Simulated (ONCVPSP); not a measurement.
**Phosphorus: generating and testing an ONCV potential**

Aim: build the potential from the settings below, then test how well it stands in for the atom: other configurations, scattering, ghost states and the plane-wave cutoff that it needs.

The numbers are computed with ONCVPSP 4.0.1 (PBE, scalar-relativistic, spin-unpolarised reference atom).

## Step 1: Settings

The settings as typed:

```
element                 : phosphorus (P, Z = 15)
type                    : optimised norm-conserving Vanderbilt (ONCV)
frozen core             : [Ne]
valence charge          : 5
reference configuration : 3s2 3p1.5 (charge +1.5)
partial waves           : 3s: rc 1.15 bohr, ncon 3, nbas 7, qcut 7.3 1/bohr, 3 projectors, debl 1.6 Ha; 3p: rc 1.15 bohr, ncon 3, nbas 6, qcut 6 1/bohr, local; d scattering state at 0.02 Ha: rc 1.75 bohr, ncon 4, nbas 8, qcut 4.8 1/bohr, 2 projectors, debl 3.2 Ha
local potential         : the p channel
core correction         : Teter function, fcfact 3.5, rcfact 1.15
```

An earlier all-electron run gives the scale for the radii.

All-electron outer shells of the reference configuration (PBE, scalar-relativistic, ld1.x):

```
shell  level (eV)  outermost node (bohr)  outermost maximum (bohr)
   2s     -190.82                   0.14                      0.42
   2p     -141.36                      –                      0.36
   3s      -28.48                   0.65                      1.54
   3p      -19.10                   0.64                      1.72
```

## Step 2: The generation run

Contents of P.dat:

```
# ATOM AND REFERENCE CONFIGURATION
# atsym  z   nc   nv     iexc    psfile
  P 15.00    3    2        4      upf
#
#   n    l    f
    1    0    2.00
    2    0    2.00
    2    1    6.00
    3    0    2.00
    3    1    1.50
#
# PSEUDOPOTENTIAL AND OPTIMIZATION
# lmax
    2
#
#   l,   rc,      ep,       ncon, nbas, qcut
    0    1.15    0.00    3    7    7.30
    1    1.15    0.00    3    6    6.00
    2    1.75    0.02    4    8    4.80
#
# LOCAL POTENTIAL
# lloc, lpopt,  rc(5),   dvloc0
    1    5    1.15    0.00
#
# VANDERBILT-KLEINMAN-BYLANDER PROJECTORs
# l, nproj, debl
    0    3    1.60
    1    0    1.70
    2    2    3.20
#
# MODEL CORE CHARGE
# icmod, fcfact, rcfact
    3    3.50    1.15
#
# LOG DERIVATIVE ANALYSIS
# epsh1, epsh2, depsh
   -3.00    5.00    0.02
#
# OUTPUT GRID
# rlmax, drl
    6.00    0.01
#
# TEST CONFIGURATIONS
# ncnf
    4
# nvcnf
#   n    l    f
    2
    3    0    2.00
    3    1    3.00
#
    2
    3    0    2.00
    3    1    2.00
#
    2
    3    0    2.00
    3    1    1.00
#
    2
    3    0    1.00
    3    1    3.00
#
```

The run is started by

```console
$ oncvpsp.x < P.dat > P.out
```

The output, P.out (without the consistency checks and plot data):

```text
ONCVPSP  (Optimized Norm-Conservinng Vanderbilt PSeudopotential)
scalar-relativistic version 4.0.1

#   n    l    f        energy (Ha)
    1    0    2.00    -7.7225226E+01
    2    0    2.00    -7.0123436E+00
    2    1    6.00    -5.1947256E+00
    3    0    2.00    -1.0465654E+00
    3    1    1.50    -7.0189427E-01

Reference configufation results
  iterations    25
  all-electron total energy (Ha)   -3.41239009D+02

Begin loop to  construct optimized pseudo wave functions
and semi-local pseudopoentials for all angular momenta

   Wellstate for l =  0  n =  4
     eigenvalue =   0.5534
     asymptotic potential =   1.0534
     half-point radius =  2.3898

   Wellstate for l =  0  n =  5
     eigenvalue =   2.1534
     asymptotic potential =   2.6534
     half-point radius =  2.8764

Calculating optimized projector #   1

 for l=   0

    Fraction of norm inside rc  0.145246
    Optimizing pswf for qcut=   7.31 a_B^-1,  ecut=  26.70 Ha
    Residual kinetic energy error=  4.35D-04 Ha

    Energy error per electron        Cutoff
         Ha          eV             Ha
         0.01000     0.27211       12.73
         0.00100     0.02721       23.61
         0.00010     0.00272       74.10
         0.00001     0.00027      203.19

Calculating optimized projector #   2

 for l=   0

    Fraction of norm inside rc  0.064795
    Optimizing pswf for qcut=   7.31 a_B^-1,  ecut=  26.70 Ha
    Residual kinetic energy error=  2.86D-04 Ha

    Energy error per electron        Cutoff
         Ha          eV             Ha
         0.01000     0.27211        8.53
         0.00100     0.02721       11.96
         0.00010     0.00272      101.45
         0.00001     0.00027      172.93

Calculating optimized projector #   3

 for l=   0

    Fraction of norm inside rc  0.054908
    Optimizing pswf for qcut=   7.31 a_B^-1,  ecut=  26.70 Ha
    Residual kinetic energy error=  4.93D-04 Ha

    Energy error per electron        Cutoff
         Ha          eV             Ha
         0.01000     0.27211       12.07
         0.00100     0.02721       20.59
         0.00010     0.00272       99.33
         0.00001     0.00027      231.63

Calculating optimized projector #   1

 for l=   1

    Fraction of norm inside rc  0.101156
    Optimizing pswf for qcut=   6.00 a_B^-1,  ecut=  17.99 Ha
    Residual kinetic energy error=  4.66D-03 Ha

    Energy error per electron        Cutoff
         Ha          eV             Ha
         0.01000     0.27211        4.14
         0.00100     0.02721       74.60
         0.00010     0.00272      127.58

WARNING wellstate: moderately localized bound state found for n= 3 l=  2
WARNING scattering state with energy  0.05000000
WARNING will be used for the first projector

   Wellstate for l =  2  n =  4
     eigenvalue =   0.0500
     asymptotic potential =   0.5500
     half-point radius =  7.7145

   Wellstate for l =  2  n =  6
     eigenvalue =   3.2500
     asymptotic potential =   3.7500
     half-point radius =  3.7926

Calculating optimized projector #   1

 for l=   2

    Fraction of norm inside rc  0.127601
    Optimizing pswf for qcut=   4.81 a_B^-1,  ecut=  11.55 Ha
    Residual kinetic energy error=  2.66D-03 Ha

    Energy error per electron        Cutoff
         Ha          eV             Ha
         0.01000     0.27211        8.71
         0.00100     0.02721       17.32
         0.00010     0.00272       68.85
         0.00001     0.00027       80.85

Calculating optimized projector #   2

 for l=   2

    Fraction of norm inside rc  0.094984
    Optimizing pswf for qcut=   4.81 a_B^-1,  ecut=  11.55 Ha
    Residual kinetic energy error=  8.17D-02 Ha

    Energy error per electron        Cutoff
         Ha          eV             Ha
         0.01000     0.27211       17.21
         0.00100     0.02721       55.03
         0.00010     0.00272       94.14
         0.00001     0.00027      104.93

Construct Vanderbilt / Kleinmman-Bylander projectors

B matrix Hermiticity error, ll=   0
   1   2    6.8493E-05
   1   3   -1.3795E-04
   2   3    4.9926E-05

  Orthonormal projector coefficients -5.1873E+01 -1.1626E+01  5.9760E+00

B matrix Hermiticity error, ll=   2
   1   2   -4.0736E-05

  Orthonormal projector coefficients -5.5173E+00 -2.5673E+00

Model core correction analysis
  based on d2Exc/dn_idn_j

d2excae - all-electron derivatives

   -4.552203D-02   -4.017916D-02
   -4.017856D-02   -3.892505D-02

d2excps - pseudofunction derivatives with no core correction

   -4.884850D-02   -4.223500D-02
   -4.223689D-02   -4.039455D-02

rms 2nd derivative error    2.328525E-03

rmatch, rhocmatch    1.0597    1.0464

Teter function model core charge with specified parameters

d2excps - pseudofunction derivatives with core correction

   -4.693132D-02   -4.099781D-02
   -4.100065D-02   -3.937302D-02

rms 2nd derivative error    9.397899E-04

Pseudoatom total energy   -5.756604

Diagnostic tests using Vanderbilt-Kleinman-Bylander pseudopotentials
  1 or more projectors used as specified by nproj input data

   l    rcore       rmatch      e in        delta e   norm test  slope test

   0   1.1522615   1.1872467  -1.0465654   0.0000121   1.0000327   0.9999993
   0   1.1522615   1.1872467   0.5534346   0.0002854   1.0001856   1.0001856
run_diag: lschvkbbe ERROR   3   1   0  60  2.15343461E+00  1.88809114E+00
   0   1.1522615   1.1872467   2.1534346  -0.2653435   0.0619222   0.0753197

   1   1.1522615   1.1872467  -0.7018943  -0.0000525   0.9998837   1.0001773

   2   1.7514983   1.8046776   0.0500000   0.0000063   1.0000323   1.0000323
   2   1.7514983   1.8046776   3.2500000   0.0000637   1.0000920   1.0000920

 Testing for bound ghosts
   n   l    E NL Schr. Eq   E Basis Diag.   E Cutoff

       0                       -7.025248    260.17  WARNING - GHOST(-)
   1   0       -1.046553       -0.998732    260.17

   3   2       -0.282111       -0.242866    111.99

 Testing for highly-localized positive-energy ghosts
       l    <radius>/rc     E Basis Diag.   E Cutoff

       0        0.369296      129.785008    260.17  WARNING - GHOST(+)

Test configuration 0

   n   l     f        eae           eps        diff
   1   0  2.0000  -77.22522648
   2   0  2.0000   -7.01234357
   2   1  6.0000   -5.19472563
   3   0  2.0000   -1.04656539   -1.04655328    1.21D-05
   3   1  1.5000   -0.70189427   -0.70194681   -5.25D-05

    Total energies and differences
      AE_ref= -3.41239009D+02  AE_tst= -3.41239009D+02  dif=  0.00D+00
      PS_ref= -5.75660402D+00  PS_tst= -5.75660402D+00  dif= -3.55D-15
      PSP excitation error=  3.55D-15

Test configuration 1

   n   l     f        eae           eps        diff
   1   0  2.0000  -76.59189075
   2   0  2.0000   -6.39406272
   2   1  6.0000   -4.57504848
   3   0  2.0000   -0.51336413   -0.51345976   -9.56D-05
   3   1  3.0000   -0.20237180   -0.20253466   -1.63D-04

    Total energies and differences
      AE_ref= -3.41239009D+02  AE_tst= -3.41902143D+02  dif= -6.63D-01
      PS_ref= -5.75660402D+00  PS_tst= -6.41997989D+00  dif= -6.63D-01
      PSP excitation error=  2.42D-04

Test configuration 2

   n   l     f        eae           eps        diff
   1   0  2.0000  -76.99054902
   2   0  2.0000   -6.78485345
   2   1  6.0000   -4.96658816
   3   0  2.0000   -0.85579034   -0.85585179   -6.14D-05
   3   1  2.0000   -0.52239719   -0.52252409   -1.27D-04

    Total energies and differences
      AE_ref= -3.41239009D+02  AE_tst= -3.41544589D+02  dif= -3.06D-01
      PS_ref= -5.75660402D+00  PS_tst= -6.06224666D+00  dif= -3.06D-01
      PSP excitation error=  6.29D-05

Test configuration 3

   n   l     f        eae           eps        diff
   1   0  2.0000  -77.48150135
   2   0  2.0000   -7.25895834
   2   1  6.0000   -5.44219278
   3   0  2.0000   -1.24787342   -1.24775050    1.23D-04
   3   1  1.0000   -0.89209700   -0.89205201    4.50D-05

    Total energies and differences
      AE_ref= -3.41239009D+02  AE_tst= -3.40840950D+02  dif=  3.98D-01
      PS_ref= -5.75660402D+00  PS_tst= -5.35852046D+00  dif=  3.98D-01
      PSP excitation error= -2.38D-05

Test configuration 4

   n   l     f        eae           eps        diff
   1   0  2.0000  -77.04632613
   2   0  2.0000   -6.83943225
   2   1  6.0000   -5.02065518
   3   0  1.0000   -0.88118621   -0.88102128    1.65D-04
   3   1  3.0000   -0.54429044   -0.54435749   -6.70D-05

    Total energies and differences
      AE_ref= -3.41239009D+02  AE_tst= -3.41209421D+02  dif=  2.96D-02
      PS_ref= -5.75660402D+00  PS_tst= -5.72720888D+00  dif=  2.94D-02
      PSP excitation error=  1.93D-04
```

It took 3 s on 1 thread of Intel Xeon Platinum 8488C, shared host.

The projector energies used in the d channel were 0.050, 3.250 Ha; the program set a typed value aside.

All-electron and pseudo partial waves u(r) = r·R(r), from the program's wave files:

```tsv
r (bohr)	3s AE	3s PS
0.088	0.1593	0.0438
0.175	-0.1242	0.0851
0.262	-0.3351	0.1233
0.350	-0.4005	0.1593
0.438	-0.3490	0.1947
0.525	-0.2285	0.2322
0.612	-0.0747	0.2755
0.700	0.0896	0.3284
0.788	0.2470	0.3909
0.875	0.3871	0.4604
0.962	0.5073	0.5348
1.050	0.6076	0.6125
1.138	0.6870	0.6870
1.225	0.7464	0.7463
1.312	0.7882	0.7882
1.400	0.8144	0.8144
1.487	0.8265	0.8265
1.575	0.8268	0.8268
1.662	0.8171	0.8171
1.750	0.7992	0.7992
1.838	0.7748	0.7748
1.925	0.7458	0.7458
2.012	0.7133	0.7133
2.100	0.6779	0.6779
2.188	0.6409	0.6409
2.275	0.6037	0.6037
```

Densities times 4π (e/bohr³); a dash where the program caps the true core:

```tsv
r (bohr)	pseudo valence	true core	model core
0.088	0.506	–	3.602
0.262	0.516	–	3.162
0.438	0.5449	–	2.422
0.612	0.6476	–	1.616
0.788	0.7989	–	0.919
0.962	0.9379	2.113	0.4423
1.138	1.091	0.5966	0.1712
1.312	1.105	0.1724	0.0513
1.487	0.9737	0.0499	0.01028
1.662	0.7875	0.01455	0.000938
1.838	0.6008	0.004227	1.075e-06
2.012	0.4422	0.001256	7.692e-05
2.188	0.3153	0.0003701	3.787e-05
```

## Step 3: The configuration tests of the same run

The tests as a table, with energies relative to 3s2 3p1.5.

```csv
valence configuration,charge,ΔE all-electron (eV),error AE − PS (meV)
3s2 3p3,0,-18.045,+6.6
3s2 3p2,+1,-8.315,+1.7
3s2 3p1,+2,10.832,-0.6
3s1 3p3,+1,0.805,+5.3
```

## Step 4: Does it scatter like the atom?

Taken from the files of the generation run. The phase is arctan(r·R′/R) of the radial function R, unwrapped, with energies in Ha. A pole is an energy at which the radial function vanishes at the test radius. The pseudo phase is shifted by a multiple of π to meet the all-electron one at the reference energy. Levels narrower than the energy grid can be missing from the poles. The last column is the largest difference on the grid between −0.5 and +0.5 Ha.

| channel | radius (bohr) | reference (Ha) | poles AE | poles PS | window around the reference with phases within 0.05 rad (Ha) | largest difference near zero (rad) |
| --- | --- | --- | --- | --- | --- | --- |
| s | 1.17 | -1.05 | none | none | the whole range | 0.000 |
| p | 1.17 | -0.70 | none | 4.42 | -2.4 to 0.2 | 0.058 |
| d | 1.77 | 0.05 | 1.53 | 1.53 | the whole range | 0.000 |

Phases (rad) along the scan:

```tsv
E (Ha)	p AE	p PS	d AE	d PS
-2.98	1.116	1.043	1.236	1.236
-2.54	1.038	0.982	1.191	1.191
-2.10	0.942	0.903	1.126	1.126
-1.66	0.818	0.794	1.023	1.023
-1.22	0.649	0.639	0.836	0.837
-0.78	0.417	0.417	0.438	0.438
-0.34	0.114	0.106	-0.334	-0.334
0.10	-0.230	-0.268	-0.979	-0.979
0.54	-0.546	-0.622	-1.282	-1.282
0.98	-0.793	-0.892	-1.442	-1.442
1.42	-0.972	-1.082	-1.548	-1.548
1.86	-1.101	-1.216	-1.637	-1.637
2.30	-1.196	-1.313	-1.732	-1.731
2.74	-1.269	-1.387	-1.864	-1.863
3.18	-1.326	-1.447	-2.122	-2.122
3.62	-1.373	-1.496	-2.854	-2.852
4.06	-1.411	-1.539	-3.898	-3.893
4.50	-1.444	-1.577	-4.293	-4.287
4.94	-1.472	-1.614	-4.450	-4.445
```

## Step 5: Plane-wave cutoff and ghosts

From the same output: the cutoffs (Ha) at which the residual kinetic energy of the hardest occupied pseudo-wave falls to 1 and 0.1 mHa per electron are 75 Ha and 128 Ha.

The program's own ghost test: GHOST(-) flagged for s at -191.2 eV; GHOST(+) flagged for s at 3531.6 eV.

Cutoff (Ha) at which the first wave of each channel reaches a given error (Ha per electron):

```tsv
error	s	p	d
1.0e-02	12.7	4.1	8.7
3.2e-03	19.5	23.9	11.2
1.0e-03	23.6	74.6	17.3
3.2e-04	30.2	89.1	44.4
1.0e-04	74.1	127.6	68.9
```

## Step 6: Summary of results

| quantity | value |
| --- | --- |
| cutoffs for 1 and 0.1 mHa per electron, occupied waves | 75 Ha and 128 Ha |
| bound ghosts | s at -191.17 eV |
| GHOST(+) flags | s at 3532 eV |
| largest test error (AE − PS) | +6.6 meV, for 3s2 3p3 |
| largest phase difference near zero energy, channels read | 0.058 rad |
| rms error of d²Exc/dn², without and with the model core | 2.33 and 0.94 mHa |
| projector energies reset by the program | d: 0.050, 3.250 Ha |

In words: By total energies transferability is good: the largest error is 6.6 meV on 18.0 eV, for 3s2 3p3. Atomic tests can pass in spite of a ghost, since they solve only for the levels asked. It counts as very hard, with 75 Ha needed at the looser tolerance. At the looser tolerance the 3p wave is the slowest; 3s needs 24 Ha. Of the channels read, p scatters worst near zero energy, by up to 0.06 rad. The program also flags highly localised states, GHOST(+) (s).
